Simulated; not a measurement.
# BSe: a trial structure relaxed, part 2 of 3

Where does this trial cell of BSe go when cell and atoms are let free?

DFT PBE, scalar-relativistic, plane waves, PAW.

### 4 Final relaxation

The end of the coarse run is made exact in the group found at a tolerance of 0.06 Å and reduced to its primitive cell.

The input, input.yaml:

```yaml
crystal:
  lattice:
    - [4.0457302485, 0.0, 0.0]
    - [-2.0228651242, 3.503705172, 0.0]
    - [0.0, 0.0, 3.7739894496]
  atoms:
    - { symbol: B, position: [0.0, 0.0, 0.5] }
    - { symbol: Se, position: [0.0, 0.0, 0.0] }
basis:
  ecutwfc: 420
kpoints:
  mp_grid: { grid: [18, 18, 14] }
hamiltonian:
  xc: pbe
scf:
  occupations: { method: gaussian, width: 0.1 }
output:
  forces: true
  stress: true
  eigenvalues: true
relax:
  adjacent_minimum: "off"
  f_tol: 0.01
  max_steps: 80
  cell: { stress_tol: 0.05 }
```

Launch:

```console
$ dft run input.yaml --threads 1 --pin off --max-ram 2560MiB --backend cpu --events-out ev --progress --plain --runs-dir out
```

What it wrote:

```text
Warning: RAYON_NUM_THREADS=1 ignored (pool sized by the plan → 1); use --threads N
Engine: dft, aarch64-unknown-linux-gnu
Pseudopotentials: kind: paw
Pseudopotential: B, paw, valence charge 3, recommended cutoff 420 eV (normal), B.paw
Pseudopotential: Se, paw, valence charge 16, recommended cutoff 420 eV (normal), Se.paw
Functional definition: PBE
  parameter kappa = 0.804
  parameter beta = 0.06672455060314922
  exchange = pbe_x(kappa = kappa, mu = beta*pi^2/3)
  correlation = pbe_c(beta = beta)
Crystal: 2 atoms, lattice volume = 53.496 Å³
Basis set: ecut = 420 eV, 1021 PW (Γ), exchange–correlation on 60×60×54 points (8 copies of the dense FFT grid, shifted against one another)
Bands: 14, of which v1, the nominal top of the filled ones, is band 10 counted from 1 (9 counted from 0)
Symmetry: 24 space group operations
Space group: P6/mmm (ITA 191), of the structure as read, at distance tolerance 3.8e-5 Å
k-points: 296 of 4536
Non-local potential: B, projectors of the file, l = 0: 2, l = 1: 2, l = 2: 1
Non-local potential: Se, projectors of the file, l = 0: 2, l = 1: 2, l = 2: 3, l = 3: 1
PAW form: soft (Blöchl's): semilocal exchange-correlation on the pseudo side does not see the compensation charge
PAW one-centre angular grid: B, 110 points (default); XC on 64 Gauss nodes
PAW one-centre angular grid: Se, 590 points (default); XC on 64 Gauss nodes
Initial density: superposition of atomic densities (neutral atoms: chi_scale 0, normalization atom), corrected by the library's trained network
Initial wavefunctions: pseudopotential atomic-orbital guess
Functional: x = pbe(κ = 0.804, μ = 0.2195149727645171), c = pbe(β = 0.06672455060314922)
SCF iter   1: F=—  HF=-5622.020058 eV  |F-HF|=—  |Δ(HF+E_count)|=         —  Δρ=2.95e-3  dr2=4.19e-3  ethr=1.77e-3  ⟨swp⟩=5.3  Hψ=23346  notcnv=0
preconditioner: auto → none  [metal: Δε(μ)=0.032 eV  Ē_g=10.957 eV  σ=0.100 eV  W_gap=0.18  n_scr=8 (ndim 8)  ℏωp=15.2 eV  f_vac=0.139  D(μ)=0.71/eV (n_scr^D=0)  sad-step TF]
SCF iter   2: F=—  HF=-5622.022551 eV  |F-HF|=—  |Δ(HF+E_count)|=   2.49e-3  Δρ=1.86e-3  dr2=1.95e-3  ethr=2.20e-5  ⟨swp⟩=1.5  Hψ=6882  notcnv=0  defer=16
SCF iter   3: F=—  HF=-5622.024976 eV  |F-HF|=—  |Δ(HF+E_count)|=   2.42e-3  Δρ=2.93e-4  dr2=9.22e-5  ethr=1.02e-5  ⟨swp⟩=2.0  Hψ=6566  notcnv=0  defer=16
SCF iter   4: F=—  HF=-5622.024983 eV  |F-HF|=—  |Δ(HF+E_count)|=   6.74e-6  Δρ=2.87e-4  dr2=6.63e-5  ethr=4.85e-7  ⟨swp⟩=2.0  Hψ=6875  notcnv=0  defer=16
SCF iter   5: F=—  HF=-5622.024972 eV  |F-HF|=—  |Δ(HF+E_count)|=   1.04e-5  Δρ=6.23e-5  dr2=2.35e-6  ethr=3.49e-7  ⟨swp⟩=2.0  Hψ=4477  notcnv=0  defer=16
SCF iter   6: F=—  HF=-5622.024971 eV  |F-HF|=—  |Δ(HF+E_count)|=   1.02e-6  Δρ=2.71e-5  dr2=4.99e-7  ethr=1.24e-8  ⟨swp⟩=2.0  Hψ=6875  notcnv=0  defer=16
SCF iter   7: F=-5622.024971 eV  HF=-5622.024971 eV  |F-HF|=1.68e-8  |Δ(HF+E_count)|=   1.35e-7  Δρ=5.17e-6  dr2=1.75e-8  ethr=5.26e-10  ⟨swp⟩=4.5  Hψ=18294  notcnv=0
the search or the solves at the SCF's close seem to have found levels that the self-consistency loop had missed (the run counts 2). By its estimate they hold under 1e-12 electrons; where the run keeps them, the occupations were computed again with them
SCF 1 converged in 7 iterations: F = -5622.024971 eV  dr2 = 1.75e-8
relax step   1: F+E_penalty+E_count = -5622.02497119 eV  Δ(F+E_penalty+E_count) = +0.000e0 eV  max|allowed force component| = 3.852e-34 eV/Å  Δτ_max = 0.0000 Å  P = +4.028 GPa  Ω = 53.496 Å³  (7 SCF iters, dr2 threshold 1.00e-7 eV, accepted)
Crystal: 2 atoms, lattice volume = 55.314 Å³
Basis set: ecut = 420 eV, 1117 PW (Γ), exchange–correlation on 60×60×54 points (8 copies of the dense FFT grid, shifted against one another)
Initial density: handed on by an earlier stage of this run
Initial wavefunctions: those handed on with the density
iter 1 solved again at ethr=7.70e-5 eV; its pass at ethr=3.10e-3 eV (dr2=1.46e-2 eV) is discarded
SCF iter   1: F=—  HF=-5622.076397 eV  |F-HF|=—  |Δ(HF+E_count)|=         —  Δρ=3.78e-3  dr2=1.51e-2  ethr=7.70e-5  ⟨swp⟩=1.0  Hψ=28432  notcnv=0
preconditioner: auto → none  [metal: Δε(μ)=0.027 eV  Ē_g=10.749 eV  σ=0.100 eV  W_gap=0.15  n_scr=8 (ndim 8)  ℏωp=15.0 eV  f_vac=0.142  D(μ)=0.32/eV (n_scr^D=0)]
SCF iter   2: F=—  HF=-5622.072574 eV  |F-HF|=—  |Δ(HF+E_count)|=   3.82e-3  Δρ=1.95e-3  dr2=3.73e-3  ethr=7.70e-5  ⟨swp⟩=2.0  Hψ=6068  notcnv=0
SCF iter   3: F=—  HF=-5622.071621 eV  |F-HF|=—  |Δ(HF+E_count)|=   9.53e-4  Δρ=4.49e-4  dr2=1.30e-4  ethr=1.96e-5  ⟨swp⟩=2.0  Hψ=5132  notcnv=0
SCF iter   4: F=—  HF=-5622.071568 eV  |F-HF|=—  |Δ(HF+E_count)|=   5.38e-5  Δρ=1.09e-4  dr2=4.10e-6  ethr=6.82e-7  ⟨swp⟩=2.3  Hψ=5915  notcnv=0
SCF iter   5: F=—  HF=-5622.071567 eV  |F-HF|=—  |Δ(HF+E_count)|=   5.28e-7  Δρ=2.86e-5  dr2=2.30e-7  ethr=2.16e-8  ⟨swp⟩=2.2  Hψ=6965  notcnv=0
SCF iter   6: F=-5622.071567 eV  HF=-5622.071567 eV  |F-HF|=4.39e-9  |Δ(HF+E_count)|=   1.03e-7  Δρ=2.92e-6  dr2=2.47e-9  ethr=1.05e-9  ⟨swp⟩=6.2  Hψ=20635  notcnv=0
SCF 2 converged in 6 iterations: F = -5622.071567 eV  dr2 = 2.47e-9
relax step   2: F+E_penalty+E_count = -5622.07156717 eV  Δ(F+E_penalty+E_count) = -4.660e-2 eV  max|allowed force component| = 1.541e-33 eV/Å  Δτ_max = 0.0000 Å  P = +1.913 GPa  Ω = 55.314 Å³  energy of the carried Pulay correction = -4.408e-4 eV  (6 SCF iters, dr2 threshold 2.00e-7 eV, accepted)
Crystal: 2 atoms, lattice volume = 58.113 Å³
Basis set: ecut = 420 eV, 1147 PW (Γ), exchange–correlation on 60×60×54 points (8 copies of the dense FFT grid, shifted against one another)
iter 1 solved again at ethr=7.21e-5 eV; its pass at ethr=3.10e-3 eV (dr2=1.37e-2 eV) is discarded
SCF iter   1: F=—  HF=-5622.088898 eV  |F-HF|=—  |Δ(HF+E_count)|=         —  Δρ=3.52e-3  dr2=1.39e-2  ethr=7.21e-5  ⟨swp⟩=1.0  Hψ=29509  notcnv=0
preconditioner: auto → none  [metal: Δε(μ)=0.029 eV  Ē_g=10.557 eV  σ=0.100 eV  W_gap=0.16  n_scr=8 (ndim 8)  ℏωp=14.6 eV  f_vac=0.167  D(μ)=0.48/eV (n_scr^D=0)]
SCF iter   2: F=—  HF=-5622.085363 eV  |F-HF|=—  |Δ(HF+E_count)|=   3.53e-3  Δρ=1.81e-3  dr2=3.58e-3  ethr=7.21e-5  ⟨swp⟩=2.0  Hψ=6005  notcnv=0
SCF iter   3: F=—  HF=-5622.084461 eV  |F-HF|=—  |Δ(HF+E_count)|=   9.02e-4  Δρ=4.50e-4  dr2=1.57e-4  ethr=1.88e-5  ⟨swp⟩=2.2  Hψ=5521  notcnv=0
SCF iter   4: F=—  HF=-5622.084390 eV  |F-HF|=—  |Δ(HF+E_count)|=   7.08e-5  Δρ=1.25e-4  dr2=7.19e-6  ethr=8.28e-7  ⟨swp⟩=2.1  Hψ=6683  notcnv=0
SCF iter   5: F=—  HF=-5622.084389 eV  |F-HF|=—  |Δ(HF+E_count)|=   6.82e-7  Δρ=4.65e-5  dr2=7.09e-7  ethr=3.78e-8  ⟨swp⟩=3.0  Hψ=7036  notcnv=0
SCF iter   6: F=-5622.084390 eV  HF=-5622.084390 eV  |F-HF|=1.68e-9  |Δ(HF+E_count)|=   2.02e-7  Δρ=3.62e-6  dr2=1.02e-8  ethr=1.05e-9  ⟨swp⟩=7.0  Hψ=22233  notcnv=0
SCF 3 converged in 6 iterations: F = -5622.084390 eV  dr2 = 1.02e-8
relax step   3: F+E_penalty+E_count = -5622.08438964 eV  Δ(F+E_penalty+E_count) = -1.282e-2 eV  max|allowed force component| = 4.173e-34 eV/Å  Δτ_max = 0.0000 Å  P = -0.026 GPa  Ω = 58.113 Å³  energy of the carried Pulay correction = -1.102e-3 eV  (6 SCF iters, dr2 threshold 2.00e-7 eV, accepted)
Crystal: 2 atoms, lattice volume = 58.633 Å³
iter 1 solved again at ethr=2.24e-7 eV; its pass at ethr=3.10e-3 eV (dr2=4.25e-5 eV) is discarded
SCF iter   1: F=—  HF=-5622.084781 eV  |F-HF|=—  |Δ(HF+E_count)|=         —  Δρ=1.48e-4  dr2=1.55e-5  ethr=2.24e-7  ⟨swp⟩=3.2  Hψ=32198  notcnv=0
preconditioner: auto → none  [metal: Δε(μ)=0.042 eV  Ē_g=10.547 eV  σ=0.100 eV  W_gap=0.23  n_scr=8 (ndim 8)  ℏωp=14.5 eV  f_vac=0.166  D(μ)=0.52/eV (n_scr^D=0)]
SCF iter   2: F=—  HF=-5622.084769 eV  |F-HF|=—  |Δ(HF+E_count)|=   1.19e-5  Δρ=6.82e-5  dr2=3.77e-6  ethr=8.17e-8  ⟨swp⟩=2.0  Hψ=5139  notcnv=0
SCF iter   3: F=—  HF=-5622.084769 eV  |F-HF|=—  |Δ(HF+E_count)|=   2.72e-9  Δρ=4.20e-5  dr2=8.36e-7  ethr=1.98e-8  ⟨swp⟩=2.0  Hψ=5253  notcnv=0
SCF iter   4: F=-5622.084769 eV  HF=-5622.084769 eV  |F-HF|=3.07e-8  |Δ(HF+E_count)|=   1.35e-7  Δρ=1.40e-5  dr2=7.43e-8  ethr=1.05e-9  ⟨swp⟩=6.5  Hψ=21232  notcnv=0
SCF 4 converged in 4 iterations: F = -5622.084769 eV  dr2 = 7.43e-8
relax step   4: F+E_penalty+E_count = -5622.08476924 eV  Δ(F+E_penalty+E_count) = -3.796e-4 eV  max|allowed force component| = 3.595e-33 eV/Å  Δτ_max = 0.0000 Å  P = -0.021 GPa  Ω = 58.633 Å³  energy of the carried Pulay correction = -1.225e-3 eV  (4 SCF iters, dr2 threshold 2.00e-7 eV, accepted)
Crystal: 2 atoms, lattice volume = 59.385 Å³
Basis set: ecut = 420 eV, 1159 PW (Γ), exchange–correlation on 60×60×54 points (8 copies of the dense FFT grid, shifted against one another)
iter 1 solved again at ethr=3.65e-7 eV; its pass at ethr=3.10e-3 eV (dr2=6.94e-5 eV) is discarded
SCF iter   1: F=—  HF=-5622.084986 eV  |F-HF|=—  |Δ(HF+E_count)|=         —  Δρ=1.97e-4  dr2=2.04e-5  ethr=3.65e-7  ⟨swp⟩=3.0  Hψ=32849  notcnv=0
preconditioner: auto → none  [metal: Δε(μ)=0.049 eV  Ē_g=10.533 eV  σ=0.100 eV  W_gap=0.27  n_scr=8 (ndim 8)  ℏωp=14.5 eV  f_vac=0.179  D(μ)=0.52/eV (n_scr^D=0)]
SCF iter   2: F=—  HF=-5622.084978 eV  |F-HF|=—  |Δ(HF+E_count)|=   8.13e-6  Δρ=9.37e-5  dr2=4.77e-6  ethr=1.07e-7  ⟨swp⟩=2.0  Hψ=4946  notcnv=0
SCF iter   3: F=—  HF=-5622.084979 eV  |F-HF|=—  |Δ(HF+E_count)|=   1.46e-6  Δρ=5.70e-5  dr2=1.66e-6  ethr=2.51e-8  ⟨swp⟩=2.0  Hψ=5235  notcnv=0
SCF iter   4: F=-5622.084980 eV  HF=-5622.084980 eV  |F-HF|=7.15e-9  |Δ(HF+E_count)|=   2.08e-7  Δρ=8.69e-6  dr2=2.63e-8  ethr=1.05e-9  ⟨swp⟩=3.7  Hψ=18466  notcnv=0
SCF 5 converged in 4 iterations: F = -5622.084980 eV  dr2 = 2.63e-8
relax step   5: F+E_penalty+E_count = -5622.08497959 eV  Δ(F+E_penalty+E_count) = -2.104e-4 eV  max|allowed force component| = 3.595e-33 eV/Å  Δτ_max = 0.0000 Å  P = +0.016 GPa  Ω = 59.385 Å³  energy of the carried Pulay correction = -1.400e-3 eV  (4 SCF iters, dr2 threshold 2.00e-7 eV, accepted)
Crystal: 2 atoms, lattice volume = 59.705 Å³
Basis set: ecut = 420 eV, 1171 PW (Γ), exchange–correlation on 60×60×54 points (8 copies of the dense FFT grid, shifted against one another)
iter 1 solved again at ethr=1.04e-7 eV; its pass at ethr=3.10e-3 eV (dr2=1.98e-5 eV) is discarded
SCF iter   1: F=—  HF=-5622.084952 eV  |F-HF|=—  |Δ(HF+E_count)|=         —  Δρ=1.06e-4  dr2=9.31e-6  ethr=1.04e-7  ⟨swp⟩=3.2  Hψ=31931  notcnv=0
preconditioner: auto → none  [metal: Δε(μ)=0.052 eV  Ē_g=10.525 eV  σ=0.100 eV  W_gap=0.28  n_scr=8 (ndim 8)  ℏωp=14.4 eV  f_vac=0.182  D(μ)=0.53/eV (n_scr^D=0)]
SCF iter   2: F=—  HF=-5622.084940 eV  |F-HF|=—  |Δ(HF+E_count)|=   1.19e-5  Δρ=4.86e-5  dr2=2.24e-6  ethr=4.90e-8  ⟨swp⟩=2.0  Hψ=5153  notcnv=0
SCF iter   3: F=—  HF=-5622.084940 eV  |F-HF|=—  |Δ(HF+E_count)|=   1.54e-7  Δρ=2.76e-5  dr2=3.51e-7  ethr=1.18e-8  ⟨swp⟩=2.0  Hψ=5188  notcnv=0
SCF iter   4: F=—  HF=-5622.084940 eV  |F-HF|=—  |Δ(HF+E_count)|=   8.51e-8  Δρ=1.09e-5  dr2=5.31e-8  ethr=1.85e-9  ⟨swp⟩=2.4  Hψ=6613  notcnv=0
SCF iter   5: F=—  HF=-5622.084940 eV  |F-HF|=—  |Δ(HF+E_count)|=   2.34e-8  Δρ=2.66e-6  dr2=2.60e-9  ethr=2.79e-10  ⟨swp⟩=2.8  Hψ=6890  notcnv=0
SCF iter   6: F=—  HF=-5622.084940 eV  |F-HF|=—  |Δ(HF+E_count)|=   2.59e-9  Δρ=2.65e-7  dr2=3.20e-11  ethr=1.37e-11  ⟨swp⟩=2.0  Hψ=5289  notcnv=0
SCF iter   7: F=-5622.084940 eV  HF=-5622.084940 eV  |F-HF|=2.73e-12  |Δ(HF+E_count)|=  5.28e-11  Δρ=4.52e-8  dr2=7.85e-13  ethr=1.00e-12  ⟨swp⟩=6.3  Hψ=18386  notcnv=0
SCF 6 converged in 7 iterations: F = -5622.084940 eV  dr2 = 7.85e-13
relax step   6: F+E_penalty+E_count = -5622.08494038 eV  Δ(F+E_penalty+E_count) = +3.921e-5 eV  max|allowed force component| = 7.704e-34 eV/Å  Δτ_max = 0.0000 Å  P = +0.007 GPa  Ω = 59.705 Å³  energy of the carried Pulay correction = -1.474e-3 eV  (7 SCF iters, accepted)
Initial wavefunctions: pseudopotential atomic-orbital guess (no wavefunctions were taken with the density)
iter 1 solved again at ethr=1.20e-7 eV; its pass at ethr=3.10e-3 eV (dr2=2.28e-5 eV) is discarded
SCF iter   1: F=—  HF=-5622.069763 eV  |F-HF|=—  |Δ(HF+E_count)|=         —  Δρ=7.99e-4  dr2=1.57e-5  ethr=1.20e-7  ⟨swp⟩=2.9  Hψ=33817  notcnv=0
preconditioner: auto → none  [metal: Δε(μ)=0.053 eV  Ē_g=10.530 eV  σ=0.100 eV  W_gap=0.29  n_scr=8 (ndim 8)  ℏωp=14.4 eV  f_vac=0.181  D(μ)=0.54/eV (n_scr^D=0)]
SCF iter   2: F=—  HF=-5622.082406 eV  |F-HF|=—  |Δ(HF+E_count)|=   1.26e-2  Δρ=4.00e-4  dr2=3.52e-6  ethr=8.26e-8  ⟨swp⟩=2.2  Hψ=5574  notcnv=0
SCF iter   3: F=—  HF=-5622.085990 eV  |F-HF|=—  |Δ(HF+E_count)|=   3.58e-3  Δρ=1.90e-4  dr2=1.20e-6  ethr=1.85e-8  ⟨swp⟩=2.1  Hψ=5569  notcnv=0
SCF iter   4: F=—  HF=-5622.086984 eV  |F-HF|=—  |Δ(HF+E_count)|=   9.94e-4  Δρ=3.85e-5  dr2=9.87e-7  ethr=6.31e-9  ⟨swp⟩=2.3  Hψ=6014  notcnv=0
SCF iter   5: F=—  HF=-5622.087003 eV  |F-HF|=—  |Δ(HF+E_count)|=   1.87e-5  Δρ=7.27e-6  dr2=2.56e-8  ethr=5.20e-9  ⟨swp⟩=2.0  Hψ=5216  notcnv=0
SCF iter   6: F=—  HF=-5622.087004 eV  |F-HF|=—  |Δ(HF+E_count)|=   5.76e-7  Δρ=1.44e-6  dr2=1.04e-9  ethr=1.35e-10  ⟨swp⟩=2.0  Hψ=5229  notcnv=0
SCF iter   7: F=—  HF=-5622.087004 eV  |F-HF|=—  |Δ(HF+E_count)|=   1.16e-8  Δρ=3.31e-7  dr2=1.46e-10  ethr=5.48e-12  ⟨swp⟩=2.1  Hψ=5587  notcnv=0
SCF iter   8: F=-5622.087004 eV  HF=-5622.087004 eV  |F-HF|=9.09e-13  |Δ(HF+E_count)|=  3.80e-10  Δρ=5.69e-8  dr2=4.78e-12  ethr=1.00e-12  ⟨swp⟩=4.8  Hψ=17968  notcnv=0
SCF 7 converged in 8 iterations: F = -5622.087004 eV  dr2 = 4.78e-12
relax step   7: F+E_penalty+E_count = -5622.08700357 eV  Δ(F+E_penalty+E_count) = -2.063e-3 eV  max|allowed force component| = 7.704e-34 eV/Å  Δτ_max = 0.0000 Å  P = +0.038 GPa  Ω = 59.705 Å³  stress off target by 3.82e-2 GPa  SCF on the basis re-selected at this cell (its energy is not comparable with the rows above)  (8 SCF iters)
basis re-selected at this cell: Δ(F+E_penalty+E_count) = -2.063e-3 eV, ΔP = +0.030 GPa vs the last step (what re-selecting the basis moved, of the pressure what is left beyond the Pulay correction that the steps carried, after the strain that the cell walked since its last selection, with what the two solves' SCF thresholds leave and, on support functions, any second-order correction that the steps lacked; it is no measure of the basis error at this ecutwfc). This SCF's stress stands 3.82e-2 GPa from its target on what of the cell is left free (relax.cell.stress_tol is 5.00e-2 GPa) and its largest allowed force component is 7.70e-34 eV/Å (relax.f_tol is 1.00e-2 eV/Å): within both
SCF converged after 8 iterations
Free energy (F): -5622.087004 eV
Harris-Foulkes:  -5622.087004 eV  (|F-HF|=9.09e-13)
Internal energy: -5622.084340 eV  (E = F + TS)
E sigma→0 (E₀):  -5622.085672 eV
Entropy (-TS):   -0.002664 eV (-1.332 meV/atom)
Fermi energy:    2.479953 eV
--- Per-component energies (eV) ---
  E_band       = -489.989711
  E_kinetic    = 156.793068
  E_local      = -3174.568062  (includes V_loc(G=0)·N_el)
  E_nonlocal   = -580.402387
  E_hartree    = 1511.705536
  E_xc         = -132.152090
  E_vxc        = -130.638532  (∫ρ·V_xc dr)
  E_paw        = -1990.297621  (= ΣΔE_a)
  E_vpaw       = 215.415579  (= ΣTr[D̂ρ^β])
  E_aug_tail   = -0.000567  (compensation charges beyond the density's cutoff)
  E_ewald      = -1413.162217
  E_smearing   = -0.002664  (= −TS)
  E_closure    = 0.000000  (closes the sum)
  Σ components = -5622.087004   (vs F -5622.087004, Δ=0.00e0)
--- Forces (eV/Å), atoms counted from 1 ---
  atom   1  B     -0.00000000     0.00000000     0.00000000
  atom   2  Se     0.00000000     0.00000000     0.00000000
  max |Σ_I F_I| component: 1.54e-33 eV/Å
--- Stress (GPa, compression-positive) ---
        0.038204       0.000000       0.000000
       -0.000000       0.038204       0.000000
        0.000000       0.000000       0.036539
  P = ⅓ Tr σ = 0.0376 GPa (0.376 kbar)
--- Band table (eV; the first three rows and the last of 296) ---
  k-point 0: bands = ["-45.8004", "-45.7208", "-45.7208", "-45.5823", "-45.5823", "-11.9588", "-3.9564", "-0.1543", "-0.1543", "0.4515", "6.0434", "7.0641", "7.0641", "10.6274"]
  k-point 1: bands = ["-45.8005", "-45.7208", "-45.7208", "-45.5823", "-45.5823", "-11.9374", "-4.1613", "-0.1098", "-0.1098", "0.7471", "6.0792", "6.8473", "6.8473", "10.6745"]
  k-point 2: bands = ["-45.8006", "-45.7208", "-45.7208", "-45.5823", "-45.5823", "-11.8758", "-4.6482", "0.0224", "0.0224", "1.5058", "6.1857", "6.2933", "6.2933", "10.8148"]
  k-point 295: bands = ["-45.8012", "-45.7210", "-45.7210", "-45.5822", "-45.5822", "-11.2640", "-6.3118", "0.2683", "0.2683", "2.2831", "2.2831", "6.9572", "10.0313", "11.7570"]
--- Relaxed structure (6 steps of the walk, 6 accepted, 1 SCFs on fresh bases) ---
  F+E_penalty+E_count = -5622.08700357 eV   max|allowed force component| = 7.704e-34 eV/Å   (the final SCF, on the basis selected at the relaxed cell)
  cell:  # Å, volume = 59.7055 Å³
    - [4.2140097935211225, -3.006819938111015e-11, 0.0]
    - [-2.1070048967345216, 3.6494395330007436, 0.0]
    - [0.0, 0.0, 3.8823306717270913]
  atoms:
    - { symbol: B, position: [7.373097043948528e-52, 1.9150450008897088e-51, 0.5] }
    - { symbol: Se, position: [-7.373097043948528e-52, -1.9150450008897088e-51, 0.0] }
```

Wall time 73 s (1 thread of Arm Neoverse V2, shared host); peak memory 0.51 GiB.

The steps of the relaxation:

| step | E - E(step 1) (eV/cell) | largest force component (eV/Å) | pressure (GPa) | volume (Å³) |
| --- | --- | --- | --- | --- |
| 1 | 0.0000 | 0.0000 | 4.03 | 53.50 |
| 2 | -0.0466 | 0.0000 | 1.91 | 55.31 |
| 3 | -0.0594 | 0.0000 | -0.03 | 58.11 |
| 4 | -0.0598 | 0.0000 | -0.02 | 58.63 |
| 5 | -0.0600 | 0.0000 | 0.02 | 59.38 |
| 6 | -0.0600 | 0.0000 | 0.01 | 59.71 |
| 7 | -0.0620 | 0.0000 | 0.04 | 59.71 |

Step 1 is the start. Step 7 repeats the geometry before it on a plane-wave basis chosen anew for that cell, so its energy need not be comparable with the rows above.

|  | before | after | change |
| --- | --- | --- | --- |
| a (Å) | 4.046 | 4.214 | +4.2 % |
| b (Å) | 4.046 | 4.214 | +4.2 % |
| c (Å) | 3.774 | 3.882 | +2.9 % |
| volume (Å³/atom) | 26.75 | 29.85 | +11.6 % |
| shortest distance (Å) | 1.887 | 1.941 | +2.9 % |
| space group (0.01 Å) | P6/mmm | P6/mmm | same |

The end holds layers, chains or molecules that no bond joins, and this functional has no dispersion term, so the space between them comes out too large.

The run keeps the 24 symmetry operations of the start, so it could not have lowered the symmetry.

[end of part 2 of 3]
